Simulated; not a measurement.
**A free layer of WSe2**

Aim: for WSe2, apply electric fields across it.

Method: DFT PBE+D3(BJ), scalar-relativistic, plane waves, PAW.

5 further runs of the same task are left out: 2 that didn't finish, 3 set aside as unsound or not needed.

### 1 Starting point

Symmetry: P-3m1, No. 164, trigonal system. The conventional cell has a = 3.243 Å, b = 3.243 Å, c = 32.000 Å, α = 90.00°, β = 90.00°, γ = 120.00°. W (site symmetry -3m) is surrounded by 6 Se at 2.56 Å. Around Se (site symmetry 3m) lie 3 W at 2.56 Å.

Structure file:

```
W Se
1.0
     3.24294    0.00000    0.00000
    -1.62147    2.80847    0.00000
     0.00000    0.00000   32.00000
W Se
1 2
Direct
  0.00000 0.00000 0.50000
  0.33333 0.66667 0.55438
  0.66667 0.33333 0.44562
```

This is the layer as relaxed in an earlier run (-21324.8928 eV a cell), work function 4.33 eV.

### 2 Field of +0.10 V/Å along the normal

Along c the cell is not periodic, so the sheet has no images above or below.

Contents of input.yaml:

```yaml
crystal:
  lattice:
    - [3.2429386934, 0.0, 0.0]
    - [-1.6214693467, 2.8084672914, 0.0]
    - [0.0, 0.0, 32.0]
  atoms:
    - { symbol: W, position: [0.0, 0.0, 0.5] }
    - { symbol: Se, position: [0.3333333333, 0.6666666667, 0.5543750518] }
    - { symbol: Se, position: [0.6666666667, 0.3333333333, 0.4456249482] }
  periodic: [true, true, false]
basis:
  ecutwfc: 420
kpoints:
  mp_grid: { grid: [12, 12, 1] }
  band_path:
    path:
      - [0, 0, 0]
      - [0.5, 0, 0]
      - [0.3333333333333, 0.3333333333333, 0]
      - [0, 0, 0]
    npoints: 8
hamiltonian:
  xc: pbe
  dispersion: d3bj
scf:
  occupations: { method: gaussian, width: 0.1 }
output:
  forces: true
  stress: true
  eigenvalues: true
  write_density: true
  write_potential: true
  elf: true
  volumetric_format: npy
efield:
  axis: 3
  amplitude: 0.1
```

Started as:

```sh
$ dft run input.yaml --threads 1 --pin off --max-ram 2560MiB --backend cpu --events-out ev --progress --plain --runs-dir out
```

What it wrote:

```text
Warning: RAYON_NUM_THREADS=1 ignored (pool sized by the plan → 1); use --threads N
Engine: dft, x86_64-unknown-linux-gnu
Pseudopotentials: kind: paw
Pseudopotential: W, paw, valence charge 14, recommended cutoff 420 eV (normal), W.paw
Pseudopotential: Se, paw, valence charge 16, recommended cutoff 420 eV (normal), Se.paw
Functional definition: PBE
  parameter kappa = 0.804
  parameter beta = 0.06672455060314922
  exchange = pbe_x(kappa = kappa, mu = beta*pi^2/3)
  correlation = pbe_c(beta = beta)
Crystal: 3 atoms, lattice volume = 291.446 Å³
Basis set: ecut = 420 eV, 5819 PW (Γ), exchange–correlation on 48×48×432 points (8 copies of the dense FFT grid, shifted against one another)
Bands: 28, of which v1, the nominal top of the filled ones, is band 23 counted from 1 (22 counted from 0)
Symmetry: 6 space group operations
k-points: 19 of 144 (time reversal used)
Non-local potential: W, projectors of the file, l = 0: 3, l = 1: 2, l = 2: 2, l = 3: 1
Non-local potential: Se, projectors of the file, l = 0: 2, l = 1: 2, l = 2: 3, l = 3: 1
PAW form: soft (Blöchl's): semilocal exchange-correlation on the pseudo side does not see the compensation charge
PAW one-centre angular grid: W, 590 points (default); XC on 64 Gauss nodes
PAW one-centre angular grid: Se, 590 points (default); XC on 64 Gauss nodes
Initial density: superposition of atomic densities (neutral atoms: chi_scale 0, normalization atom, screened)
Initial wavefunctions: pseudopotential atomic-orbital guess
Functional: x = pbe(κ = 0.804, μ = 0.2195149727645171), c = pbe(β = 0.06672455060314922)
iter 1 solved again at ethr=2.13e-3 eV; its pass at ethr=3.10e-3 eV (dr2=9.79e-1 eV) is discarded
SCF iter   1: F=—  HF=-21325.156211 eV  |F-HF|=—  |Δ(HF+E_count)|=         —  Δρ=1.41e-2  dr2=9.77e-1  ethr=2.13e-3  p=0.030 e·Å  V_vac-E_F(+/−)=6.08/4.95 eV  ⟨swp⟩=1.3  Hψ=4377  notcnv=0
efield: sawtooth ramp at fractional position 0.7812 (placed from the atoms, in the widest stretch of the axis that holds none; the zero of the levels goes with the place), width 0.4375; the density the first Hamiltonian is built on has a dipole p = 0.030 e·Å; `efield.dipole_correction` is off, so that where the cell repeats along the axis the dipole's images put a field D = 1.86e-2 V/Å through it; the planar-averaged density in the ramp window peaks in size at 5.1e-6 e/Å³
preconditioner: auto → LDOS  [metal: Δε(μ)=0.066 eV  Ē_g=8.910 eV  σ=0.100 eV  W_gap=0.36  n_scr=20 (ndim 8)  ℏωp=9.2 eV  f_vac=0.768  D(μ)=1.37/eV (n_scr^D=8)  β→1.0]
SCF iter   2: F=—  HF=-21325.001078 eV  |F-HF|=—  |Δ(HF+E_count)|=   1.55e-1  Δρ=7.44e-3  dr2=4.37e-1  ethr=2.12e-3  p=0.029 e·Å  V_vac-E_F(+/−)=4.45/3.30 eV  ⟨swp⟩=5.8  Hψ=1540  notcnv=0
SCF iter   3: F=—  HF=-21324.900575 eV  |F-HF|=—  |Δ(HF+E_count)|=   1.01e-1  Δρ=1.49e-3  dr2=2.69e-2  ethr=9.50e-4  p=0.029 e·Å  V_vac-E_F(+/−)=5.03/3.88 eV  ⟨swp⟩=4.5  Hψ=1312  notcnv=0  defer=8
SCF iter   4: F=—  HF=-21324.897412 eV  |F-HF|=—  |Δ(HF+E_count)|=   3.16e-3  Δρ=5.18e-4  dr2=1.06e-3  ethr=5.84e-5  p=0.029 e·Å  V_vac-E_F(+/−)=4.90/3.75 eV  ⟨swp⟩=2.8  Hψ=904  notcnv=0  defer=9
SCF iter   5: F=—  HF=-21324.897102 eV  |F-HF|=—  |Δ(HF+E_count)|=   3.10e-4  Δρ=1.28e-4  dr2=4.62e-5  ethr=2.31e-6  p=0.029 e·Å  V_vac-E_F(+/−)=4.88/3.73 eV  ⟨swp⟩=4.0  Hψ=1144  notcnv=0  defer=9
SCF iter   6: F=—  HF=-21324.897123 eV  |F-HF|=—  |Δ(HF+E_count)|=   2.08e-5  Δρ=2.70e-5  dr2=1.89e-6  ethr=1.00e-7  p=0.029 e·Å  V_vac-E_F(+/−)=4.87/3.72 eV  ⟨swp⟩=3.3  Hψ=1070  notcnv=0  defer=9
SCF iter   7: F=-21324.897125 eV  HF=-21324.897124 eV  |F-HF|=1.76e-7  |Δ(HF+E_count)|=   1.53e-6  Δρ=4.63e-6  dr2=3.63e-8  ethr=2.17e-10  p=0.029 e·Å  V_vac-E_F(+/−)=4.87/3.72 eV  ⟨swp⟩=23.3  Hψ=6605  notcnv=0
SCF 1 converged in 7 iterations: F = -21324.897125 eV  dr2 = 3.63e-8
NSCF: frozen V_eff on 25 k-points
efield: sawtooth ramp at fractional position 0.7812 (kept from the solve that this one continues, or follows in the run), width 0.4375; the density the first Hamiltonian is built on has a dipole p = 0.029 e·Å; `efield.dipole_correction` is off, so that where the cell repeats along the axis the dipole's images put a field D = 1.82e-2 V/Å through it; the planar-averaged density in the ramp window peaks in size at 3.4e-6 e/Å³
WARN: The input density's exchange-correlation potential varies sharply where the density is thin. Do not read a vacuum level from v_tot or v_xc, or from such a field of the output density. On a cell that repeats whose density bears no net charge and no dipole along the vacuum's axis use v_es (v_loc + v_h of the components); under efield.dipole_correction with no amplitude use v_es + v_field, which holds any external_charges[].barrier, or the levels of the report's work_function block, which leave it out; under a non-zero efield.amplitude the vacuum is tilted and has no level; on a cell that repeats and bears such a dipole with no correction it is tilted too, and efield.dipole_correction with no amplitude gives each side of its ramp a level where efield: is served; in a cell that repeats whose density bears a net charge (total_charge, or a fill off its count) it is curved and has none; of a slab under crystal.periodic whose density bears no net charge use v_es, which has a level on each side, short of where the two are joined; of another it falls or rises all the way out and has none; of a slab beside external_charges read slab_vacuum_level instead, which it has where they leave it neutral. The grid or the basis barely resolves most such structure, and the values can differ between equally converged runs; as a rule a tighter scf.convergence.dr2_threshold does not remove it. Where the density itself ripples (under the LDA too) a higher basis.ecutwfc lessens it. The files hold the spikes' plane waves up to the density's cutoff. Files: v_tot and the like, and their columns of v_z.tsv (output.write_potential); v_xc and the like, and their columns of v_comp_z.tsv (output.write_potential_components); where files of the output density stand in their place, no point of their own thin density is over the threshold below, and this is of outcome.potential() and, of a run that writes arrays (npy), the arrays of these names. Measured: with its Gaussian average of σ = 0.25 Å subtracted twice, the exchange-correlation potential is over 0.1 eV at 953 of the grid points where the equally averaged density (valence and model cores) is under 1e-3 e/Å³, and 0.437 eV at the most among them, at an averaged density of 1.1e-6 e/Å³. See output.write_potential in the manual, Limitations
SCF converged after 7 iterations
Free energy (F): -21324.897125 eV
Harris-Foulkes:  -21324.897124 eV  (|F-HF|=1.76e-7)
Internal energy: -21324.891452 eV  (E = F + TS)
E sigma→0 (E₀):  -21324.894288 eV
Entropy (-TS):   -0.005673 eV (-1.891 meV/atom)
Fermi energy:    -4.333033 eV
Dipole field:    D = 0.018151 V/Å  (p = 0.029234 e·Å, saw-weighted)
Work function:   not extracted (applied field tilts the vacuum); planar V_es + V_field profile in the machine report
Levels:          The Fermi level and band energies are counted from a zero that moves with the ramp; work functions are not
--- Per-component energies (eV) ---
  E_band       = -1657.582628
  E_kinetic    = 688.668465
  E_local      = -136386.979239  (includes V_loc(G=0)·N_el)
  E_nonlocal   = -1189.308811
  E_hartree    = 67677.225969
  E_xc         = -475.758611
  E_vxc        = -435.735557  (∫ρ·V_xc dr)
  E_paw        = -12385.958901  (= ΣΔE_a)
  E_vpaw       = 311.321105  (= ΣTr[D̂ρ^β])
  E_aug_tail   = -0.001276  (compensation charges beyond the density's cutoff)
  E_efield     = -0.002923  (sawtooth field / dipole correction)
  E_vefield    = -0.002923  (∫n·V_field dr)
  E_ewald      = 60748.252012
  E_disp       = -1.028136  (pairwise vdW)
  E_smearing   = -0.005673  (= −TS)
  E_closure    = -0.000000  (closes the sum)
  Σ components = -21324.897125   (vs F -21324.897125, Δ=0.00e0)
--- Forces (eV/Å), atoms counted from 1 ---
  atom   1  W      0.00000000     0.00000000     0.00057645
  atom   2  Se     0.00000000    -0.00000000    -0.00115767
  atom   3  Se    -0.00000000     0.00000000     0.00058324
  max |Σ_I F_I| component: 2.02e-6 eV/Å
--- 2D stress c σ (N/m, compression-positive) ---
       -0.007618      -0.000000       0.000000
       -0.000000      -0.007618       0.000000
        0.000000       0.000000       0.000000
  P = ½ c Tr σ = -0.0076 N/m
--- Band table (eV; the first three rows and the last of 19) ---
  k-point 0: bands = ["-79.0645", "-52.6871", "-52.6871", "-52.6763", "-52.6763", "-52.6568", "-52.6568", "-52.6457", "-52.6457", "-52.6440", "-52.6327", "-43.3025", "-43.2263", "-43.2263", "-19.9057", "-18.8459", "-11.4331", "-7.7621", "-7.5229", "-7.5229", "-5.7890", "-4.9135", "-4.9135", "-3.8953", "-3.8953", "-0.8663", "-0.8266", "-0.8266"]
  k-point 1: bands = ["-79.0637", "-52.6871", "-52.6868", "-52.6763", "-52.6760", "-52.6570", "-52.6569", "-52.6458", "-52.6457", "-52.6438", "-52.6325", "-43.2989", "-43.2444", "-43.2305", "-19.7925", "-18.7900", "-11.2809", "-8.3114", "-7.4594", "-7.1429", "-5.8998", "-5.3769", "-5.2547", "-3.9834", "-3.6155", "-1.3671", "-0.8972", "-0.6622"]
  k-point 2: bands = ["-79.0614", "-52.6872", "-52.6858", "-52.6764", "-52.6751", "-52.6574", "-52.6570", "-52.6462", "-52.6458", "-52.6433", "-52.6321", "-43.2939", "-43.2887", "-43.2420", "-19.4667", "-18.6296", "-10.8517", "-8.9642", "-7.3470", "-7.2878", "-6.7221", "-5.7186", "-5.6522", "-4.0527", "-3.3015", "-2.0045", "-0.9752", "-0.2207"]
  k-point 18: bands = ["-79.0504", "-52.6846", "-52.6839", "-52.6738", "-52.6731", "-52.6585", "-52.6582", "-52.6474", "-52.6470", "-52.6412", "-52.6299", "-43.4107", "-43.4107", "-43.2421", "-17.4769", "-17.4631", "-10.3709", "-10.0435", "-10.0314", "-8.5256", "-8.3468", "-8.3263", "-3.9596", "-3.9545", "-3.1928", "-0.9931", "-0.9926", "0.4373"]
```

Wall time 67 s (1 thread of Intel Xeon at 2.50GHz (Skylake/Cascade Lake), shared host); peak memory 0.52 GiB.

bands.tsv at the labelled points (eV, zero at the Fermi level; the bands nearest the Fermi level):

```
point  band 20  band 21  band 22  band 23  band 24  band 25  band 26  band 27
    Γ    -3.19    -1.46    -0.58    -0.58     0.44     0.44     3.47     3.51
    M    -3.59    -3.09    -2.40    -1.32     1.72     1.97     3.55     3.65
    K    -4.19    -4.01    -3.99     0.37     0.38     1.14     3.34     3.34
    Γ    -3.19    -1.46    -0.58    -0.58     0.44     0.44     3.47     3.51
```

Density in a lattice plane of the grid's cell (edges 3.24 and 32.00 Å, at 0.000 of the third edge), which holds W.

Ten even steps from '0' (0.00 e/Å³) to '9' (4.30 e/Å³):
```
000000
000000
000000
000000
000000
000000
000000
000000
001110
891019
001110
000000
000000
000000
000000
000000
000000
000000
000000
000000
```
Columns run along the first of these edges and rows up along the second, over one cell in 6 and 20 even steps from the bottom left corner. Atoms in the plane (fractional): W at (0.00, 0.50).

ELF in the same plane.

Ten even steps from ' ' (0.00) to '@' (0.71):
```
            
            
            
            
            
            
            
    --**--  
::++@@@@@@++
  @@--++--@@
::++@@@@@@++
    --**--  
            
            
            
            
            
            
            
            
```
Columns run along the first of these edges and rows up along the second, over one cell in 6 and 20 even steps from the bottom left corner. Atoms in the plane (fractional): W at (0.00, 0.50).

Both are smooth fields of the valence electrons: close to the nuclei they are not physical.

Outside the cores ELF peaks at 0.89 beside Se, off the lines to its neighbours, 0.9 Å from Se; 0.78 in the shell around Se, 0.8 Å from Se.

### 3 Variant: dr2_threshold 1.0e-11

input.yaml: that of step 2 with these lines changed.

```diff
@@ -14,9 +14,2 @@
   mp_grid: { grid: [12, 12, 1] }
-  band_path:
-    path:
-      - [0, 0, 0]
-      - [0.5, 0, 0]
-      - [0.3333333333333, 0.3333333333333, 0]
-      - [0, 0, 0]
-    npoints: 8
 hamiltonian:
@@ -26,10 +19,7 @@
   occupations: { method: gaussian, width: 0.1 }
+  convergence: { dr2_threshold: 1.0e-11 }
 output:
   forces: true
+  eigenvalues: true
   stress: true
-  eigenvalues: true
-  write_density: true
-  write_potential: true
-  elf: true
-  volumetric_format: npy
 efield:
```

Started as:

```sh
$ dft run input.yaml --threads 1 --pin off --max-ram 2560MiB --backend cpu --events-out ev --progress --plain --runs-dir out
```

What it wrote, shortened:

```text
Warning: RAYON_NUM_THREADS=1 ignored (pool sized by the plan → 1); use --threads N
[...]
Pseudopotentials: kind: paw
Pseudopotential: W, paw, valence charge 14, recommended cutoff 420 eV (normal), W.paw
Pseudopotential: Se, paw, valence charge 16, recommended cutoff 420 eV (normal), Se.paw
Functional definition: PBE
[...]
Crystal: 3 atoms, lattice volume = 291.446 Å³
[...]
--- Forces (eV/Å), atoms counted from 1 ---
  atom   1  W      0.00000000     0.00000000     0.00057145
  atom   2  Se     0.00000000     0.00000000    -0.00112030
  atom   3  Se     0.00000000     0.00000000     0.00054895
[...]
--- 2D stress c σ (N/m, compression-positive) ---
       -0.007501      -0.000000       0.000000
       -0.000000      -0.007501       0.000000
        0.000000       0.000000       0.000000
  P = ½ c Tr σ = -0.0075 N/m
--- Band table (eV; the first three rows and the last of 19) ---
[...]
```

Run time: 54 s. Hardware: 1 thread of Intel Xeon at 2.50GHz (Skylake/Cascade Lake), shared host; peak memory 0.51 GiB.

```tsv
run	ending	energy change	gap (eV)	force (eV/Å)	cycles	time
step 2	converged	0	0.00	0.00	7	67 s
variant	converged	0.0 meV/atom	0.00	0.00	11	54 s
```

Same state: the changed convergence setting leaves the energy within 0.5 meV/atom.

[end of part 1 of 3]
